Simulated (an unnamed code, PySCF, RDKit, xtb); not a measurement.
# Isomers of C7H5FS, a sample narrowed down

A sample of isomers of C7H5FS is drawn. Aim: find which of them has the lowest free energy at 298.15 K, then its properties. The sample is small against all isomers, and the most stable one of this formula need not be in it.

The funnel: GFN2-xTB relaxations, single points with a density functional, relaxations at PBE-D3(BJ)/def2-SVP, harmonic vibrations (at GFN2-xTB), and a last energy at a higher level. All values are calculated.

### Step 1. Drawing up candidates

Isomers were taken from a list of plausible structures; this is a sample, not all of them. That gives 14 candidates.

| label | SMILES | spin |
| --- | --- | --- |
| c060 | C#CC#CC1(F)CSC1 | singlet |
| c074 | CC#CC#CC(=S)CF | singlet |
| c090 | C#CC(=C)C(=C=S)CF | singlet |
| c098 | C=CC#CC(=C=S)CF | singlet |
| c105 | C#CC1=C(F)CCC1=S | singlet |
| c425 | CC#Cc1csc(F)c1 | singlet |
| c464 | C#Cc1cc(C)sc1F | singlet |
| c473 | C#CC(=C)CC(F)=C=S | singlet |
| c524 | Fc1cc(S)cc2c1C2 | singlet |
| c682 | C=C(C#CC)C(F)=C=S | singlet |
| c707 | Fc1ccc2c(c1)[C@@H]2S | singlet |
| c831 | C#CCc1cc(F)cs1 | singlet |
| c884 | C#CC1(C#C)C[C@H](F)S1 | singlet |
| c946 | C#C[C@@H]1C(=S)[C@]2(F)C[C@@H]12 | singlet |

Candidates are built by distance geometry, with a force field where one applies, in up to four conformers (letters a to d).

### Step 2. First filter: tight binding

All 19 starts are relaxed the same way. One of them, c074a (taken from a list of plausible isomers, embedded by distance geometry and MMFF94), in full:

start.xyz

```xyz
14
c074a
C      3.796546     1.349494     1.675440
C      2.627106     0.747383     0.987389
C      1.637727     0.267305     0.492867
C      0.417033    -0.364841    -0.184652
C     -0.540293    -0.912170    -0.724226
C     -1.723057    -1.503265    -1.332779
C     -2.095674    -2.867154    -0.861875
F     -2.119955    -2.908531     0.505039
S     -2.354066    -0.656657    -2.617617
H      4.575466     0.623000     1.824320
H      4.220953     2.176776     1.041095
H      3.473983     1.809934     2.609846
H     -3.132010    -3.124729    -1.156706
H     -1.438772    -3.617594    -1.193098
```

Started as:

```console
xtb start.xyz --gfn 2 --opt
```

Standard output, shortened:

```text
* xtb version 6.7.1
[...]
          :  # basis functions                  47          :
[...]
          :  # electrons                        46          :
[...]
          :  Hamiltonian                  GFN2-xTB          :
[...]
          :  net charge                          0          :
          :  unpaired electrons                  0          :
[...]
   *** convergence criteria satisfied after 12 iterations ***
[...]
   *** GEOMETRY OPTIMIZATION CONVERGED AFTER 22 ITERATIONS ***
[...]
   *** convergence criteria satisfied after 3 iterations ***
[...]
         ::                     SUMMARY                     ::
         :::::::::::::::::::::::::::::::::::::::::::::::::::::
         :: total energy             -25.372422299499 Eh    ::
         :: gradient norm              0.000618241242 Eh/a0 ::
         :: HOMO-LUMO gap              1.125086688586 eV    ::
         ::.................................................::
         :: SCC energy               -25.811172944204 Eh    ::
         :: -> isotropic ES            0.020882191548 Eh    ::
         :: -> anisotropic ES         -0.001746544495 Eh    ::
         :: -> anisotropic XC          0.015382614686 Eh    ::
         :: -> dispersion             -0.009422667258 Eh    ::
         :: repulsion energy           0.438750644705 Eh    ::
         :: add. restraining           0.000000000000 Eh    ::
         :: total charge              -0.000000000000 e     ::
         :::::::::::::::::::::::::::::::::::::::::::::::::::::
[...]
        23        2.0000           -0.3635967              -9.8940 (HOMO)
        24                         -0.3222505              -8.7689 (LUMO)
[...]
          | TOTAL ENERGY              -25.372422299499 Eh   |
          | GRADIENT NORM               0.000618241242 Eh/α |
          | HOMO-LUMO GAP               1.125086688586 eV   |
           -------------------------------------------------
[...]
```

### Step 3. The minima found

19 of the 19 relaxations converged; 1 ended on a minimum already found. 18 distinct structures remain:

| label | start | SMILES after | spin | energy (kcal/mol) |
| --- | --- | --- | --- | --- |
| c425a | drawn | CC#Cc1csc(F)c1 | singlet | 0.0 |
| c464a | drawn | C#Cc1cc(C)sc1F | singlet | 4.8 |
| c831a | drawn | C#CCc1cc(F)cs1 | singlet | 6.9 |
| c105a | drawn | C#CC1=C(F)CCC1=S | singlet | 9.8 |
| c524a | drawn | Fc1cc(S)cc2c1C2 | singlet | 11.2 |
| c707a | drawn | Fc1ccc2c(c1)[C@@H]2S | singlet | 14.7 |
| c074a | drawn | CC#CC#CC(=S)CF | singlet | 39.0 |
| c946a | drawn | C#C[C@@H]1C(=S)[C@]2(F)C[C@@H]12 | singlet | 40.7 |
| c682a | drawn | C=C(C#CC)C(F)=C=S | singlet | 42.6 |
| c098a | drawn | C=CC#CC(=C=S)CF | singlet | 43.0 |
| c090a | drawn | C#CC(=C)C(=C=S)CF | singlet | 45.4 |
| c090b | drawn | C#CC(=C)C(=C=S)CF | singlet | 45.6 |
| c060b | drawn | C#CC#CC1(F)CSC1 | singlet | 45.7 |
| c884a | drawn | C#CC1(C#C)C[C@H](F)S1 | singlet | 51.4 |
| c884b | drawn | C#CC1(C#C)C[C@H](F)S1 | singlet | 51.5 |
| c473a | drawn | C#CC(=C)CC(F)=C=S | singlet | 53.1 |
| c473b | drawn | C#CC(=C)CC(F)=C=S | singlet | 53.7 |
| c473c | drawn | C#CC(=C)CC(F)=C=S | singlet | 54.1 |

### Step 4. Second filter: single points

A choice of the minima (the low ones first, few conformers of a pattern, up to a cap) and the lowest that fell apart get a single point at r2SCAN-D4/def2-SVP on the tight-binding geometry, and one at HF/STO-3G for comparison. The lowest singlets are also tried as triplets at the same geometry (label ending in t). The first, c425a:

input.yaml

```yaml
basis:
  gaussian:
    orbitals: def2-SVP
crystal:
  periodic: [false, false, false]
  atoms:
    - {symbol: C, position_ang: [-2.081020, 3.033936, -0.713937]}
    - {symbol: C, position_ang: [-1.440657, 1.793062, -0.348706]}
    - {symbol: C, position_ang: [-0.901620, 0.762801, -0.040301]}
    - {symbol: C, position_ang: [-0.288536, -0.458861, 0.303929]}
    - {symbol: C, position_ang: [0.795483, -0.567274, 1.126963]}
    - {symbol: C, position_ang: [0.027085, -2.728080, 0.308841]}
    - {symbol: C, position_ang: [-0.738240, -1.724978, -0.174890]}
    - {symbol: F, position_ang: [-0.119433, -4.030262, 0.059163]}
    - {symbol: S, position_ang: [1.306216, -2.195604, 1.348870]}
    - {symbol: H, position_ang: [-1.725210, 3.840696, -0.073545]}
    - {symbol: H, position_ang: [-1.853262, 3.278873, -1.751467]}
    - {symbol: H, position_ang: [-3.161361, 2.942409, -0.602700]}
    - {symbol: H, position_ang: [1.325760, 0.223931, 1.618066]}
    - {symbol: H, position_ang: [-1.575527, -1.860509, -0.833498]}
hamiltonian:
  xc: {name: r2SCAN}
  dispersion: d4
scf:
  lower_state_search: off
```

Started as:

```console
dft run input.yaml --threads 4 --pin off --max-ram 7830MiB --events-out events.jsonl --progress --plain --runs-dir runs
```

Standard output, shortened:

```text
Warning: RAYON_NUM_THREADS=4 ignored (pool sized by the plan → 4); use --threads N
Functional definition: r2SCAN
  name "r2SCAN"
[...]
1749 factors; their error is unknown
[...]
mean field -20873.20431718 eV, -767.0761102904 hartree, gradient 6.6e-6 eV, S^2 0.000000; 0 other end points of the search recorded, 0 dependent functions left out
reference -20873.20432730 eV, -767.0761106623 hartree; 36, 36 occupied and 119, 119 virtual orbitals, 1749 factors
Total energy: -20873.30700584 eV, -767.0798840288 hartree
Checks for a lower state left out: stability, starts, cluster_reference, orbital_swaps, neighbouring_geometries, increment
```

It took 1.8 s on 4 threads of Arm Neoverse V2, shared host; peak memory 0.21 GiB.

Relative energies in kcal/mol, each column from its lowest structure that stays in one piece:

| label | SMILES | spin | GFN2-xTB | HF/STO-3G | r2SCAN-D4/def2-SVP |
| --- | --- | --- | --- | --- | --- |
| c425a | CC#Cc1csc(F)c1 | singlet | 0.0 | 0.0 | 0.0 |
| c464a | C#Cc1cc(C)sc1F | singlet | 4.8 | 3.1 | 3.9 |
| c105a | C#CC1=C(F)CCC1=S | singlet | 9.8 | 22.3 | 7.2 |
| c524a | Fc1cc(S)cc2c1C2 | singlet | 11.2 | 28.7 | 7.2 |
| c831a | C#CCc1cc(F)cs1 | singlet | 6.9 | 12.2 | 8.6 |
| c707a | Fc1ccc2c(c1)[C@@H]2S | singlet | 14.7 | 32.0 | 9.4 |
| c105at | C#CC1=C(F)CCC1=S | triplet | – | – | 52.7 |
| c425at | CC#Cc1csc(F)c1 | triplet | – | – | 73.8 |
| c464at | C#Cc1cc(C)sc1F | triplet | – | – | 78.2 |

### Step 5. Refinement at PBE-D3(BJ)/def2-SVP

6 candidates are relaxed at PBE-D3(BJ)/def2-SVP (chosen among the lowest in one piece). The first, c425a:

input.yaml

```yaml
crystal:
  periodic: [false, false, false]
  atoms:
    - symbol: C
      position_ang: [-2.081020, 3.033936, -0.713937]
    - symbol: C
      position_ang: [-1.440657, 1.793062, -0.348706]
    - symbol: C
      position_ang: [-0.901620, 0.762801, -0.040301]
    - symbol: C
      position_ang: [-0.288536, -0.458861, 0.303929]
    - symbol: C
      position_ang: [0.795483, -0.567274, 1.126963]
    - symbol: C
      position_ang: [0.027085, -2.728080, 0.308841]
    - symbol: C
      position_ang: [-0.738240, -1.724978, -0.174890]
    - symbol: F
      position_ang: [-0.119433, -4.030262, 0.059163]
    - symbol: S
      position_ang: [1.306216, -2.195604, 1.348870]
    - symbol: H
      position_ang: [-1.725210, 3.840696, -0.073545]
    - symbol: H
      position_ang: [-1.853262, 3.278873, -1.751467]
    - symbol: H
      position_ang: [-3.161361, 2.942409, -0.602700]
    - symbol: H
      position_ang: [1.325760, 0.223931, 1.618066]
    - symbol: H
      position_ang: [-1.575527, -1.860509, -0.833498]
basis:
  gaussian: {orbitals: def2-SVP}
relax: {f_tol: 0.006}
hamiltonian: {xc: pbe, dispersion: d3bj}
scf: {lower_state_search: off}
```

Started as:

```console
dft run input.yaml --threads 4 --pin off --max-ram 7830MiB --events-out events.jsonl --progress --plain --runs-dir runs
```

Standard output, shortened:

```text
Warning: RAYON_NUM_THREADS=4 ignored (pool sized by the plan → 4); use --threads N
[...]
Functional definition: PBE
  name "PBE"
[...]
1749 factors; their error is unknown
[...]
mean field -20862.99339179 eV, -766.7008657033 hartree, gradient 5.6e-6 eV, S^2 0.000000; 0 other end points of the search recorded, 0 dependent functions left out
[...]
reference -20862.99342800 eV, -766.7008670342 hartree; 36, 36 occupied and 119, 119 virtual orbitals, 1749 factors
[...]
Atom 10 at    -1.871037     3.351590    -1.770574 Å, force     0.000356     0.000193     0.000026 eV/Å
Atom 11 at    -3.195667     3.006860    -0.616646 Å, force    -0.000161    -0.000043     0.000176 eV/Å
Atom 12 at     1.355900     0.230341     1.638615 Å, force    -0.000947     0.000629    -0.000793 eV/Å
Atom 13 at    -1.591355    -1.917617    -0.850350 Å, force     0.000087    -0.001212    -0.000017 eV/Å
Dipole moment:    -0.085489     0.346494    -0.029720 e Å
Checks for a lower state left out: stability, starts, cluster_reference, orbital_swaps, neighbouring_geometries, increment
```

Run time: 9 s. Hardware: 4 threads of Arm Neoverse V2, shared host; peak memory 0.21 GiB.

Energy change by step (eV): 0.0000, -0.1260, -0.1354, -0.1357, -0.1358, -0.1358, -0.1358, -0.1359.

After the run. Bond lengths: C1–C2 1.455 Å, C2–C3 1.228 Å, C3–C4 1.424 Å, C4–C5 1.393 Å, C4–C7 1.446 Å, C6–C7 1.371 Å, C6–F8 1.331 Å, C5–S9 1.733 Å, C6–S9 1.750 Å, C1–H10 1.110 Å, C1–H11 1.111 Å, C1–H12 1.111 Å, C5–H13 1.096 Å, C7–H14 1.096 Å. Some angles: C1–C2–C3 179.9°, C2–C3–C4 179.3°, C3–C4–C5 123.9°, C3–C4–C7 123.9°, C5–C4–C7 112.2°, C4–C5–S9 112.6°, C4–C7–C6 111.4°, C7–C6–F8 127.4°, C7–C6–S9 113.4°, F8–C6–S9 119.2°.

### Step 6. The relaxed candidates

| label | spin | r2SCAN-D4/def2-SVP (kcal/mol) | PBE-D3(BJ)/def2-SVP, relaxed (kcal/mol) | time |
| --- | --- | --- | --- | --- |
| c425a | singlet | 0.0 | 0.0 | 9 s |
| c464a | singlet | 3.9 | 4.1 | 11 s |
| c524a | singlet | 7.2 | 6.4 | 9 s |
| c105a | singlet | 7.2 | 7.8 | 8.7 s |
| c831a | singlet | 8.6 | 8.2 | 44 s |
| c707a | singlet | 9.4 | 8.5 | 12 s |

c425a: Bond lengths: C1–C2 1.455 Å, C2–C3 1.228 Å, C3–C4 1.424 Å, C4–C5 1.393 Å, C4–C7 1.446 Å, C6–C7 1.371 Å, C6–F8 1.331 Å, C5–S9 1.733 Å, C6–S9 1.750 Å, C1–H10 1.110 Å, C1–H11 1.111 Å, C1–H12 1.111 Å, C5–H13 1.096 Å, C7–H14 1.096 Å. Some angles: C1–C2–C3 179.9°, C2–C3–C4 179.3°, C3–C4–C5 123.9°, C3–C4–C7 123.9°, C5–C4–C7 112.2°, C4–C5–S9 112.6°, C4–C7–C6 111.4°, C7–C6–F8 127.4°, C7–C6–S9 113.4°, F8–C6–S9 119.2°.

c464a: Bond lengths: C1–C2 1.226 Å, C2–C3 1.421 Å, C3–C4 1.446 Å, C4–C5 1.376 Å, C5–C6 1.496 Å, C3–C7 1.389 Å, C7–F8 1.327 Å, C5–S9 1.760 Å, C7–S9 1.741 Å, C1–H10 1.081 Å, C4–H11 1.098 Å, C6–H12 1.110 Å, C6–H13 1.110 Å, C6–H14 1.107 Å. Some angles: C1–C2–C3 179.5°, C2–C3–C4 125.9°, C2–C3–C7 124.0°, C4–C3–C7 110.1°, C3–C4–C5 114.5°, C4–C5–C6 128.9°, C4–C5–S9 110.9°, C6–C5–S9 120.2°, C3–C7–F8 126.6°, C3–C7–S9 113.5°.

c524a: Bond lengths: C1–C2 1.414 Å, C2–C3 1.415 Å, C3–C4 1.429 Å, C4–C5 1.381 Å, C1–C6 1.380 Å, C5–C6 1.368 Å, C5–C7 1.497 Å, C6–C7 1.503 Å, C1–F8 1.344 Å, C3–S9 1.777 Å, C2–H10 1.100 Å, S9–H11 1.361 Å, C4–H12 1.100 Å, C7–H13 1.109 Å, C7–H14 1.109 Å. Some angles: C1–C2–C3 121.5°, C2–C1–C6 116.7°, C2–C1–F8 119.0°, C6–C1–F8 124.4°, C2–C3–C4 121.3°, C2–C3–S9 116.7°, C4–C3–S9 122.0°, C3–C4–C5 113.4°, C4–C5–C6 126.6°, C4–C5–C7 170.3°.

c105a: Bond lengths: C1–C2 1.224 Å, C2–C3 1.418 Å, C3–C4 1.375 Å, C4–C5 1.491 Å, C5–C6 1.544 Å, C3–C7 1.471 Å, C6–C7 1.528 Å, C4–F8 1.325 Å, C7–S9 1.642 Å, C1–H10 1.081 Å, C5–H11 1.112 Å, C5–H12 1.112 Å, C6–H13 1.108 Å, C6–H14 1.109 Å. Some angles: C1–C2–C3 179.3°, C2–C3–C4 126.4°, C2–C3–C7 125.6°, C4–C3–C7 108.0°, C3–C4–C5 115.1°, C3–C4–F8 124.7°, C5–C4–F8 120.1°, C4–C5–C6 102.4°, C5–C6–C7 106.7°, C3–C7–C6 107.7°.

### Step 7. Harmonic analysis of the finalists

The lowest few in one piece go on as finalists (c707a drops out). In this search the thermal terms come from GFN2-xTB at its own nearest minimum. The first, c425a:

start.xyz

```xyz
14
c425a
C     -2.091634     3.070764    -0.718649
C     -1.450450     1.816432    -0.354756
C     -0.907608     0.758855    -0.047002
C     -0.289575    -0.475973     0.300232
C      0.816901    -0.582840     1.139891
C      0.039961    -2.779852     0.314712
C     -0.738613    -1.764364    -0.178642
F     -0.089026    -4.083766     0.080243
S      1.326785    -2.224265     1.361783
H     -1.744905     3.903976    -0.072070
H     -1.871037     3.351590    -1.770574
H     -3.195667     3.006860    -0.616646
H      1.355900     0.230341     1.638615
H     -1.591355    -1.917617    -0.850350
```

Started as:

```console
xtb start.xyz --gfn 2 --ohess tight
```

Standard output, shortened:

```text
[...]
         ::                     SUMMARY                     ::
         :::::::::::::::::::::::::::::::::::::::::::::::::::::
         :: total energy             -25.434584742823 Eh    ::
         :: gradient norm              0.000661921718 Eh/a0 ::
         :: HOMO-LUMO gap              3.425622738482 eV    ::
         ::.................................................::
         :: SCC energy               -25.834262827936 Eh    ::
         :: -> isotropic ES            0.012549410750 Eh    ::
         :: -> anisotropic ES          0.000443402640 Eh    ::
         :: -> anisotropic XC          0.008696194389 Eh    ::
         :: -> dispersion             -0.011061767095 Eh    ::
         :: repulsion energy           0.399678085112 Eh    ::
         :: add. restraining           0.000000000000 Eh    ::
         :: total charge              -0.000000000000 e     ::
         :::::::::::::::::::::::::::::::::::::::::::::::::::::
[...]
          | TOTAL ENERGY              -25.434584742828 Eh   |
          | TOTAL ENTHALPY            -25.330900198029 Eh   |
          | TOTAL FREE ENERGY         -25.376221628408 Eh   |
          | GRADIENT NORM               0.000662076814 Eh/α |
[...]
```

### Step 8. Zero-point energy and free-energy terms

As xtb prints them, at 298.15 K, with its own treatment of low modes:

| label | SMILES | spin | lowest mode (cm⁻¹) | zero-point (kcal/mol) | G − E (kcal/mol) |
| --- | --- | --- | --- | --- | --- |
| c425a | CC#Cc1csc(F)c1 | singlet | 18i | 58.6 | 36.6 |
| c464a | C#Cc1cc(C)sc1F | singlet | 77 | 58.4 | 36.7 |
| c524a | Fc1cc(S)cc2c1C2 | singlet | 140 | 58.0 | 37.4 |
| c105a | C#CC1=C(F)CCC1=S | singlet | 69 | 59.1 | 37.5 |
| c831a | C#CCc1cc(F)cs1 | singlet | 14 | 58.6 | 37.1 |

c425a keeps an imaginary mode, a small one that points to a nearly free motion; the harmonic terms are rough for it.

### Step 9. Energies at the top level

Single points at CCSD(T)/def2-SVP + MP2/def2-TZVPP - MP2/def2-SVP on the refined geometries decide the order.

c425a, CCSD(T)/def2-SVP:

input.yaml

```yaml
crystal:
  periodic: [false, false, false]
  atoms:
    - {symbol: C, position_ang: [-2.091634, 3.070764, -0.718649]}
    - {symbol: C, position_ang: [-1.450450, 1.816432, -0.354756]}
    - {symbol: C, position_ang: [-0.907608, 0.758855, -0.047002]}
    - {symbol: C, position_ang: [-0.289575, -0.475973, 0.300232]}
    - {symbol: C, position_ang: [0.816901, -0.582840, 1.139891]}
    - {symbol: C, position_ang: [0.039961, -2.779852, 0.314712]}
    - {symbol: C, position_ang: [-0.738613, -1.764364, -0.178642]}
    - {symbol: F, position_ang: [-0.089026, -4.083766, 0.080243]}
    - {symbol: S, position_ang: [1.326785, -2.224265, 1.361783]}
    - {symbol: H, position_ang: [-1.744905, 3.903976, -0.072070]}
    - {symbol: H, position_ang: [-1.871037, 3.351590, -1.770574]}
    - {symbol: H, position_ang: [-3.195667, 3.006860, -0.616646]}
    - {symbol: H, position_ang: [1.355900, 0.230341, 1.638615]}
    - {symbol: H, position_ang: [-1.591355, -1.917617, -0.850350]}
basis:
  gaussian:
    orbitals: def2-SVP
correlation:
  method: ccsd_t
  frozen_orbitals: {F: 1, S: 5, H: 0, C: 1}
```

Started as:

```console
dft run input.yaml --threads 4 --pin off --max-ram 7830MiB --events-out events.jsonl --progress --plain --runs-dir runs
```

Standard output, shortened:

```text
Warning: RAYON_NUM_THREADS=4 ignored (pool sized by the plan → 4); use --threads N
Functional definition: HF
  name "HF"
[...]
1575 factors; integrals over basis functions are off by at most 1.3e-3 eV
[...]
mean field -20801.84959163 eV, -764.4538724923 hartree, gradient 2.0e-6 eV, S^2 0.000000; 0 other end points of the search recorded, 0 dependent functions left out; unrestricted orbitals would lower it
13 core orbitals not correlated: weight in the atoms' cores, before any rotation towards them, 1.000 or more for the frozen orbitals, at most 0.000 for the correlated occupied ones
reference -20801.84959163 eV, -764.4538724923 hartree; 23, 23 occupied and 119, 119 virtual orbitals, 1575 factors
second order -33.29693239 eV of doubles, -0.00000000 eV of singles
cycle   1  -33.31282427 eV  change   -1.6e-2 eV  update   1.5e-1
[...]
cycle  10  -34.52344593 eV  change    2.4e-5 eV  update   2.6e-5
perturbative correction -1.45063469 eV, -0.0533098415 hartree
Total energy: -20837.82367225 eV, -765.7758955709 hartree
```

Wall time 37 s (4 threads of Arm Neoverse V2, shared host); peak memory 1.6 GiB.

### Step 10. c425a at MP2/def2-TZVPP

input.yaml

```yaml
crystal:
  periodic: [false, false, false]
  atoms:
    - symbol: C
      position_ang: [-2.091634, 3.070764, -0.718649]
    - symbol: C
      position_ang: [-1.450450, 1.816432, -0.354756]
    - symbol: C
      position_ang: [-0.907608, 0.758855, -0.047002]
    - symbol: C
      position_ang: [-0.289575, -0.475973, 0.300232]
    - symbol: C
      position_ang: [0.816901, -0.582840, 1.139891]
    - symbol: C
      position_ang: [0.039961, -2.779852, 0.314712]
    - symbol: C
      position_ang: [-0.738613, -1.764364, -0.178642]
    - symbol: F
      position_ang: [-0.089026, -4.083766, 0.080243]
    - symbol: S
      position_ang: [1.326785, -2.224265, 1.361783]
    - symbol: H
      position_ang: [-1.744905, 3.903976, -0.072070]
    - symbol: H
      position_ang: [-1.871037, 3.351590, -1.770574]
    - symbol: H
      position_ang: [-3.195667, 3.006860, -0.616646]
    - symbol: H
      position_ang: [1.355900, 0.230341, 1.638615]
    - symbol: H
      position_ang: [-1.591355, -1.917617, -0.850350]
basis:
  gaussian: {orbitals: def2-TZVPP}
correlation: {method: mp2, frozen_orbitals: {F: 1, S: 5, H: 0, C: 1}}
```

Started as:

```console
dft run input.yaml --threads 4 --pin off --max-ram 7830MiB --events-out events.jsonl --progress --plain --runs-dir runs
```

Standard output, shortened:

```text
Warning: RAYON_NUM_THREADS=4 ignored (pool sized by the plan → 4); use --threads N
[... 2 set-up lines as earlier in the session ...]
[...]
2208 factors; integrals over basis functions are off by at most 1.1e-3 eV
[...]
mean field -20817.12391799 eV, -765.0151936327 hartree, gradient 1.6e-6 eV, S^2 0.000000; 0 other end points of the search recorded, 0 dependent functions left out; unrestricted orbitals would lower it
13 core orbitals not correlated: weight in the atoms' cores, before any rotation towards them, 1.000 or more for the frozen orbitals, at most 0.000 for the correlated occupied ones
reference -20817.12391799 eV, -765.0151936327 hartree; 23, 23 occupied and 324, 324 virtual orbitals, 2208 factors
second order -41.29236612 eV of doubles, -0.00000000 eV of singles
Total energy: -20858.41628411 eV, -766.5326600985 hartree
```

Wall time 9.3 s (4 threads of Arm Neoverse V2, shared host); peak memory 1.3 GiB.

(Continued in part 2 of 2.)
